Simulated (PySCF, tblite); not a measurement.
# C₆H₄F₂: changes of charge, part 3 of 3

tblite 0.8.0 and PySCF 2.14.0. Atoms count from 0.

## 24. Single point (C6H4F2+ (quartet)): wB97X-D3(BJ)/def2-SVP

Geometry: PBE0-D3(BJ)/ma-def2-SVP, that of another charge or spin state.

The job: settings as JSON, then the geometry in Å.

```
{"job": {"kind": "sp", "xc": "wB97X", "basis": "def2-SVP", "d3": "d3bj", "grid": 2}, "charge": 1, "multiplicity": 4}
F      2.670241     0.314676    -0.338484
C      1.351464     0.159027    -0.174888
C      0.548252     1.287502    -0.063367
C     -0.825244     1.125911     0.110149
C     -1.351000    -0.159265     0.166304
F     -2.669815    -0.314954     0.329548
C     -0.547782    -1.287741     0.054831
C      0.825714    -1.126157    -0.118642
H      1.000425     2.279195    -0.114014
H     -1.489558     1.986643     0.201448
H     -0.999992    -2.279429     0.105241
H      1.489977    -1.986902    -0.210203
```

Log:

```text
coarse grid: 11168 points
cycle   1  E = -429.7970278023  dE =  2.301e+00  |g| = 5.833e-01  |ddm| = 3.141e+00
cycle   2  E = -429.7943382917  dE =  2.690e-03  |g| = 6.805e-01  |ddm| = 1.123e+00
cycle   3  E = -429.9532039248  dE = -1.589e-01  |g| = 7.516e-02  |ddm| = 6.293e-01
cycle   4  E = -429.9552491347  dE = -2.045e-03  |g| = 2.128e-02  |ddm| = 1.008e-01
cycle   5  E = -429.9555273617  dE = -2.782e-04  |g| = 6.153e-03  |ddm| = 4.597e-02
cycle   6  E = -429.9555614490  dE = -3.409e-05  |g| = 2.377e-03  |ddm| = 1.100e-02
cycle   7  E = -429.9555704348  dE = -8.986e-06  |g| = 9.279e-04  |ddm| = 5.592e-03
final grid: 111944 points
cycle   8  E = -430.0150497238  dE = -2.273e-05  |g| = 2.683e-03  |ddm| = 2.010e-02
cycle   9  E = -430.0150504567  dE = -7.329e-07  |g| = 2.723e-03  |ddm| = 5.029e-03
cycle  10  E = -430.0150528219  dE = -2.365e-06  |g| = 3.873e-04  |ddm| = 2.308e-03
cycle  11  E = -430.0150529985  dE = -1.766e-07  |g| = 1.778e-04  |ddm| = 6.878e-04
cycle  12  E = -430.0150530461  dE = -4.763e-08  |g| = 5.450e-05  |ddm| = 3.889e-04
cycle  13  E = -430.0150530531  dE = -7.011e-09  |g| = 2.052e-05  |ddm| = 1.820e-04
converged SCF energy = -430.0150530531
```

Run time: 17 s. Hardware: 1 thread of Arm Neoverse N1, shared host.

Energy -430.015053 Eh. This run belongs to a set with a faulty input, which the set's summary names.

## 25. Single point (C6H4F2): wB97X-D3(BJ)/def2-SVP

Geometry: PBE0-D3(BJ)/ma-def2-SVP, that of another charge or spin state.

The job: settings as JSON, then the geometry in Å.

```
{"job": {"kind": "sp", "xc": "wB97X", "basis": "def2-SVP", "d3": "d3bj", "grid": 2}, "charge": 0, "multiplicity": 1}
F      2.526888     0.305010     0.726330
C      1.298698     0.156318     0.368509
C      0.494807     1.321477     0.207940
C     -0.809791     1.164046    -0.170320
C     -1.297934    -0.157036    -0.385182
F     -2.526681    -0.304952    -0.741427
C     -0.493733    -1.322011    -0.225730
C      0.810870    -1.164591     0.152555
H      0.938294     2.303577     0.390040
H     -1.485697     2.011046    -0.312126
H     -0.937047    -2.304105    -0.408344
H      1.486927    -2.011572     0.293852
```

Log:

```text
coarse grid: 11168 points
cycle   1  E = -430.3644703019  dE =  1.780e+00  |g| = 6.629e-01  |ddm| = 4.195e+00
cycle   2  E = -430.3879786766  dE = -2.351e-02  |g| = 6.299e-01  |ddm| = 1.145e+00
cycle   3  E = -430.4509517072  dE = -6.297e-02  |g| = 5.601e-02  |ddm| = 5.588e-01
cycle   4  E = -430.4515638289  dE = -6.121e-04  |g| = 2.051e-02  |ddm| = 8.563e-02
cycle   5  E = -430.4516574608  dE = -9.363e-05  |g| = 7.265e-03  |ddm| = 3.842e-02
cycle   6  E = -430.4516698302  dE = -1.237e-05  |g| = 5.617e-04  |ddm| = 8.232e-03
cycle   7  E = -430.4516700371  dE = -2.070e-07  |g| = 2.047e-04  |ddm| = 1.635e-03
final grid: 111944 points
cycle   8  E = -430.5095449123  dE = -1.839e-05  |g| = 4.526e-03  |ddm| = 2.275e-02
cycle   9  E = -430.5095454767  dE = -5.644e-07  |g| = 4.219e-03  |ddm| = 8.099e-03
cycle  10  E = -430.5095480654  dE = -2.589e-06  |g| = 3.223e-04  |ddm| = 3.365e-03
cycle  11  E = -430.5095480881  dE = -2.274e-08  |g| = 8.811e-05  |ddm| = 4.607e-04
cycle  12  E = -430.5095480905  dE = -2.421e-09  |g| = 1.113e-05  |ddm| = 1.805e-04
converged SCF energy = -430.5095480905
```

It took 8.3 s on 1 thread of Arm Neoverse N1, shared host.

Energy -430.509548 Eh. This run belongs to a set with a faulty input, which the set's summary names.

## 26. Single point (C₆H₄F₂+ (quartet)): wB97X-D3(BJ)/def2-SVP

Geometry: PBE0-D3(BJ)/ma-def2-SVP, that of another charge or spin state.

The job, as its differences from that of step 25:

```diff
@@ -1,2 +1,2 @@
-{"job": {"kind": "sp", "xc": "wB97X", "basis": "def2-SVP", "d3": "d3bj", "grid": 2}, "charge": 0, "multiplicity": 1}
+{"job": {"kind": "sp", "xc": "wB97X", "basis": "def2-SVP", "d3": "d3bj", "grid": 2}, "charge": 1, "multiplicity": 4}
 F      2.526888     0.305010     0.726330
```

Log:

```text
coarse grid: 11168 points
cycle   1  E = -429.8040694068  dE =  2.340e+00  |g| = 5.703e-01  |ddm| = 3.083e+00
cycle   2  E = -429.8218490825  dE = -1.778e-02  |g| = 6.177e-01  |ddm| = 1.005e+00
cycle   3  E = -429.9518767234  dE = -1.300e-01  |g| = 7.362e-02  |ddm| = 5.417e-01
cycle   4  E = -429.9538123445  dE = -1.936e-03  |g| = 2.150e-02  |ddm| = 9.492e-02
cycle   5  E = -429.9540998476  dE = -2.875e-04  |g| = 6.578e-03  |ddm| = 4.417e-02
cycle   6  E = -429.9541403503  dE = -4.050e-05  |g| = 2.552e-03  |ddm| = 1.143e-02
cycle   7  E = -429.9541521328  dE = -1.178e-05  |g| = 9.995e-04  |ddm| = 6.328e-03
cycle   8  E = -429.9541544763  dE = -2.343e-06  |g| = 2.221e-04  |ddm| = 3.487e-03
final grid: 111944 points
cycle   9  E = -430.0123354643  dE = -1.913e-05  |g| = 3.273e-03  |ddm| = 1.849e-02
cycle  10  E = -430.0123354917  dE = -2.748e-08  |g| = 3.452e-03  |ddm| = 5.893e-03
cycle  11  E = -430.0123390647  dE = -3.573e-06  |g| = 2.711e-04  |ddm| = 2.629e-03
cycle  12  E = -430.0123391256  dE = -6.088e-08  |g| = 1.171e-04  |ddm| = 4.189e-04
cycle  13  E = -430.0123391444  dE = -1.885e-08  |g| = 3.404e-05  |ddm| = 2.668e-04
cycle  14  E = -430.0123391478  dE = -3.374e-09  |g| = 9.002e-06  |ddm| = 1.261e-04
converged SCF energy = -430.0123391478
```

Run time: 17 s. Hardware: 1 thread of Arm Neoverse N1, shared host.

Energy -430.012339 Eh. This run belongs to a set with a faulty input, which the set's summary names.

## 27. Single point (C₆H₄F₂− (quartet)): wB97X-D3(BJ)/def2-SVP

Geometry: PBE0-D3(BJ)/ma-def2-SVP, that of another charge or spin state.

The job: settings as JSON, then the geometry in Å.

```
{"job": {"kind": "sp", "xc": "wB97X", "basis": "def2-SVP", "d3": "d3bj", "grid": 2}, "charge": -1, "multiplicity": 4}
F      2.670241     0.314676    -0.338484
C      1.351464     0.159027    -0.174888
C      0.548252     1.287502    -0.063367
C     -0.825244     1.125911     0.110149
C     -1.351000    -0.159265     0.166304
F     -2.669815    -0.314954     0.329548
C     -0.547782    -1.287741     0.054831
C      0.825714    -1.126157    -0.118642
H      1.000425     2.279195    -0.114014
H     -1.489558     1.986643     0.201448
H     -0.999992    -2.279429     0.105241
H      1.489977    -1.986902    -0.210203
```

Log:

```text
coarse grid: 11168 points
cycle   1  E = -430.1542496283  dE =  1.944e+00  |g| = 4.644e-01  |ddm| = 3.313e+00
cycle   2  E = -430.1969001339  dE = -4.265e-02  |g| = 3.886e-01  |ddm| = 7.961e-01
cycle   3  E = -430.2459220165  dE = -4.902e-02  |g| = 5.353e-02  |ddm| = 3.437e-01
cycle   4  E = -430.2470831848  dE = -1.161e-03  |g| = 2.461e-02  |ddm| = 7.004e-02
cycle   5  E = -430.2474186409  dE = -3.355e-04  |g| = 4.148e-03  |ddm| = 3.765e-02
cycle   6  E = -430.2474400275  dE = -2.139e-05  |g| = 1.592e-03  |ddm| = 7.997e-03
cycle   7  E = -430.2474441108  dE = -4.083e-06  |g| = 6.717e-04  |ddm| = 4.576e-03
final grid: 111944 points
cycle   8  E = -430.3072915102  dE = -2.225e-05  |g| = 2.566e-03  |ddm| = 1.532e-02
cycle   9  E = -430.3072926146  dE = -1.104e-06  |g| = 2.206e-03  |ddm| = 4.708e-03
cycle  10  E = -430.3072940615  dE = -1.447e-06  |g| = 2.967e-04  |ddm| = 1.919e-03
cycle  11  E = -430.3072941149  dE = -5.339e-08  |g| = 1.419e-04  |ddm| = 4.538e-04
cycle  12  E = -430.3072941322  dE = -1.728e-08  |g| = 3.111e-05  |ddm| = 3.175e-04
cycle  13  E = -430.3072941351  dE = -2.893e-09  |g| = 1.358e-05  |ddm| = 1.266e-04
converged SCF energy = -430.3072941351
```

Run time: 17 s. Hardware: 1 thread of Arm Neoverse N1, shared host.

Energy -430.307294 Eh. This run belongs to a set with a faulty input, which the set's summary names.

## 28. Single point (C6H4F2): wB97X-D3(BJ)/def2-SVP

Geometry: PBE0-D3(BJ)/ma-def2-SVP, that of another charge or spin state.

The job: settings as JSON, then the geometry in Å.

```
{"job": {"kind": "sp", "xc": "wB97X", "basis": "def2-SVP", "d3": "d3bj", "grid": 2}, "charge": 0, "multiplicity": 1}
F      2.461940     0.322454    -1.163324
C      1.229920     0.160230    -0.585671
C      0.509516     1.307429    -0.282598
C     -0.798346     1.137093     0.331244
C     -1.230225    -0.160720     0.568286
F     -2.462302    -0.323218     1.145884
C     -0.509246    -1.307493     0.265046
C      0.798642    -1.137858    -0.348939
H      0.924310     2.292319    -0.502236
H     -1.429020     1.985563     0.600723
H     -0.924195    -2.292380     0.484259
H      1.429433    -1.986340    -0.618225
```

Log:

```text
coarse grid: 11168 points
cycle   1  E = -430.3527831283  dE =  1.463e+00  |g| = 7.030e-01  |ddm| = 4.177e+00
cycle   2  E = -430.3639044318  dE = -1.112e-02  |g| = 7.421e-01  |ddm| = 1.340e+00
cycle   3  E = -430.4520993425  dE = -8.819e-02  |g| = 5.306e-02  |ddm| = 6.878e-01
cycle   4  E = -430.4527391510  dE = -6.398e-04  |g| = 1.879e-02  |ddm| = 9.346e-02
cycle   5  E = -430.4528230071  dE = -8.386e-05  |g| = 7.120e-03  |ddm| = 3.747e-02
cycle   6  E = -430.4528352854  dE = -1.228e-05  |g| = 5.960e-04  |ddm| = 7.789e-03
cycle   7  E = -430.4528355801  dE = -2.947e-07  |g| = 1.443e-04  |ddm| = 2.065e-03
final grid: 111944 points
cycle   8  E = -430.5124958566  dE = -1.948e-05  |g| = 3.170e-03  |ddm| = 2.195e-02
cycle   9  E = -430.5124965601  dE = -7.036e-07  |g| = 2.662e-03  |ddm| = 5.192e-03
cycle  10  E = -430.5124976040  dE = -1.044e-06  |g| = 3.719e-04  |ddm| = 2.329e-03
cycle  11  E = -430.5124976303  dE = -2.631e-08  |g| = 1.104e-04  |ddm| = 3.870e-04
cycle  12  E = -430.5124976339  dE = -3.622e-09  |g| = 1.140e-05  |ddm| = 1.886e-04
converged SCF energy = -430.5124976339
```

It took 8.4 s on 1 thread of Arm Neoverse N1, shared host.

Energy -430.512498 Eh. This run belongs to a set with a faulty input, which the set's summary names.

## 29. Single point (C6H4F2− (quartet)): wB97X-D3(BJ)/def2-SVP

Geometry: PBE0-D3(BJ)/ma-def2-SVP, that of another charge or spin state.

The job, as its differences from that of step 28:

```diff
@@ -1,2 +1,2 @@
-{"job": {"kind": "sp", "xc": "wB97X", "basis": "def2-SVP", "d3": "d3bj", "grid": 2}, "charge": 0, "multiplicity": 1}
+{"job": {"kind": "sp", "xc": "wB97X", "basis": "def2-SVP", "d3": "d3bj", "grid": 2}, "charge": -1, "multiplicity": 4}
 F      2.461940     0.322454    -1.163324
```

Log:

```text
coarse grid: 11168 points
cycle   1  E = -430.1533824320  dE =  1.662e+00  |g| = 4.682e-01  |ddm| = 3.230e+00
cycle   2  E = -430.1882720937  dE = -3.489e-02  |g| = 4.218e-01  |ddm| = 7.830e-01
cycle   3  E = -430.2446088917  dE = -5.634e-02  |g| = 5.628e-02  |ddm| = 3.661e-01
cycle   4  E = -430.2459757783  dE = -1.367e-03  |g| = 2.345e-02  |ddm| = 6.998e-02
cycle   5  E = -430.2463067794  dE = -3.310e-04  |g| = 4.204e-03  |ddm| = 3.701e-02
cycle   6  E = -430.2463293872  dE = -2.261e-05  |g| = 1.671e-03  |ddm| = 7.759e-03
cycle   7  E = -430.2463339109  dE = -4.524e-06  |g| = 6.942e-04  |ddm| = 4.608e-03
final grid: 111944 points
cycle   8  E = -430.3066947746  dE = -2.166e-05  |g| = 2.438e-03  |ddm| = 1.515e-02
cycle   9  E = -430.3066959984  dE = -1.224e-06  |g| = 2.028e-03  |ddm| = 4.314e-03
cycle  10  E = -430.3066972418  dE = -1.243e-06  |g| = 3.210e-04  |ddm| = 1.740e-03
cycle  11  E = -430.3066973013  dE = -5.948e-08  |g| = 1.496e-04  |ddm| = 4.562e-04
cycle  12  E = -430.3066973200  dE = -1.870e-08  |g| = 2.898e-05  |ddm| = 3.298e-04
cycle  13  E = -430.3066973221  dE = -2.189e-09  |g| = 1.005e-05  |ddm| = 1.136e-04
converged SCF energy = -430.3066973221
```

Run time: 17 s. Hardware: 1 thread of Arm Neoverse N1, shared host.

Energy -430.306697 Eh. This run belongs to a set with a faulty input, which the set's summary names.

## 30. Changes of charge: wB97X-D3(BJ)/def2-SVP

This step combines the energies above: geometries from PBE0-D3(BJ)/ma-def2-SVP, zero-point and thermal terms from GFN2-xTB.

The job: settings as JSON, then the geometry in Å.

```
{"job": {"kind": "rx", "dirs": [1, -1], "geom": {"xc": "PBE0", "basis": "ma-def2-SVP", "d3": "d3bj", "grid": 1}, "level": {"xc": "wB97X", "basis": "def2-SVP", "d3": "d3bj"}}, "charge": 0, "multiplicity": 1}
F      2.670241     0.314676    -0.338484
C      1.351464     0.159027    -0.174888
C      0.548252     1.287502    -0.063367
C     -0.825244     1.125911     0.110149
C     -1.351000    -0.159265     0.166304
F     -2.669815    -0.314954     0.329548
C     -0.547782    -1.287741     0.054831
C      0.825714    -1.126157    -0.118642
H      1.000425     2.279195    -0.114014
H     -1.489558     1.986643     0.201448
H     -0.999992    -2.279429     0.105241
H      1.489977    -1.986902    -0.210203
```

Output (the driver's rows laid out field by field):

```text
ionisation and electron attachment, wB97X-D3(BJ)/def2-SVP // PBE0-D3(BJ)/ma-def2-SVP

row 1
  change                  oxidation
  charge                  1
  multiplicity            2
  vertical_ev             13.7391
  vertical_s2             3.761
  formula                 C6H4F2
  smiles                  F[C]1C=CC(=[F+])C=C1
  kept                    yes
  pieces                  1
  point_group             D2h
  adiabatic_electronic_ev 13.8129
  adiabatic_ev            13.7651
  free_energy_ev          13.7388
  s2                      3.762
  bonds_moved             0 1 1.338 1.288; 4 5 1.338 1.288; 1 2 1.39 1.425; 3 4 1.39 1.425
  spin_on                 3 C 0.645; 2 C 0.645; 7 C 0.645; 6 C 0.644
  charge_moved            1 C 0.175; 4 C 0.175; 0 F 0.13; 5 F 0.13
  vertical_back_ev        13.5297
  relaxation_parent_ev    0.2832
  relaxation_ion_ev       -0.0738
  reorganisation_ev       0.2094
  faults                  relaxed_structure_higher_than_vertical

row 2
  change                  reduction
  charge                  -1
  multiplicity            2
  vertical_ev             -5.7868
  vertical_s2             3.756
  formula                 C6H4F2
  smiles                  F[C]1C=CC(F)=C[CH-]1
  kept                    yes
  pieces                  1
  point_group             D2h
  adiabatic_electronic_ev -5.803
  adiabatic_ev            -5.6322
  free_energy_ev          -5.5964
  s2                      3.757
  bonds_moved             6 7 1.394 1.455; 2 3 1.394 1.455; 4 5 1.338 1.37; 0 1 1.338 1.37
  spin_on                 1 C 0.652; 4 C 0.652; 2 C 0.405; 6 C 0.405
  charge_moved            7 C -0.16; 3 C -0.16; 2 C -0.159; 6 C -0.159
  vertical_back_ev        -5.6001
  relaxation_parent_ev    0.2029
  relaxation_ion_ev       -0.0162
  reorganisation_ev       0.1867
```

It took 93 s on 1 thread of Arm Neoverse N1, shared host.

**Diagnosis.** The input is at fault (one of the partners is given too high a spin), so its values are no properties of the molecule.

## 31. What came out

The summary covers parts 1 to 3.

```
                                     quantity                                                                          value
    strongest single infrared mode (GFN2-xTB)                                                          1476 cm⁻¹, 236 km/mol
                 zero-point energy (GFN2-xTB)                                                                  51.1 kcal/mol
                                  point group                                                                            D2h
         rotational constants (main isotopes)                                                           5.65, 1.43, 1.14 GHz
ionisation energy (wB97X-D3(BJ)/ma-def2-TZVP)                                            vertical 9.23 eV, adiabatic 8.95 eV
electron affinity (wB97X-D3(BJ)/ma-def2-TZVP)  vertical -0.92 eV, adiabatic -0.53 eV (unbound: the value hangs on the basis)
                                         runs                                             0 failed, 1 ended on unsound input
```

All 30 modes are real, so the xTB geometry is a minimum. The strongest single mode, at 1476 cm⁻¹, is spread over many atoms; the largest shares are those of C4, C1. Unscaled tight-binding wavenumbers are off by several per cent, some by more. Its intensities can rank the bands wrongly. The optimisation took 4 steps and gained 0.026 eV; among the close pairs (by a distance rule), C3–H9 changed most, from 1.078 to 1.091 Å (PBE0/ma-def2-SVP). No frequency check was run at this level, so the end point may be a saddle. At wB97X-D3(BJ)/ma-def2-TZVP, relaxation with the zero-point term after oxidation moves the energy taken up from 9.23 eV (vertical) to 8.95 eV (adiabatic, with zero-point energy). At wB97X-D3(BJ)/ma-def2-TZVP, relaxation with the zero-point term after reduction moves the energy given off from -0.92 eV (vertical) to -0.53 eV (adiabatic, with zero-point energy).
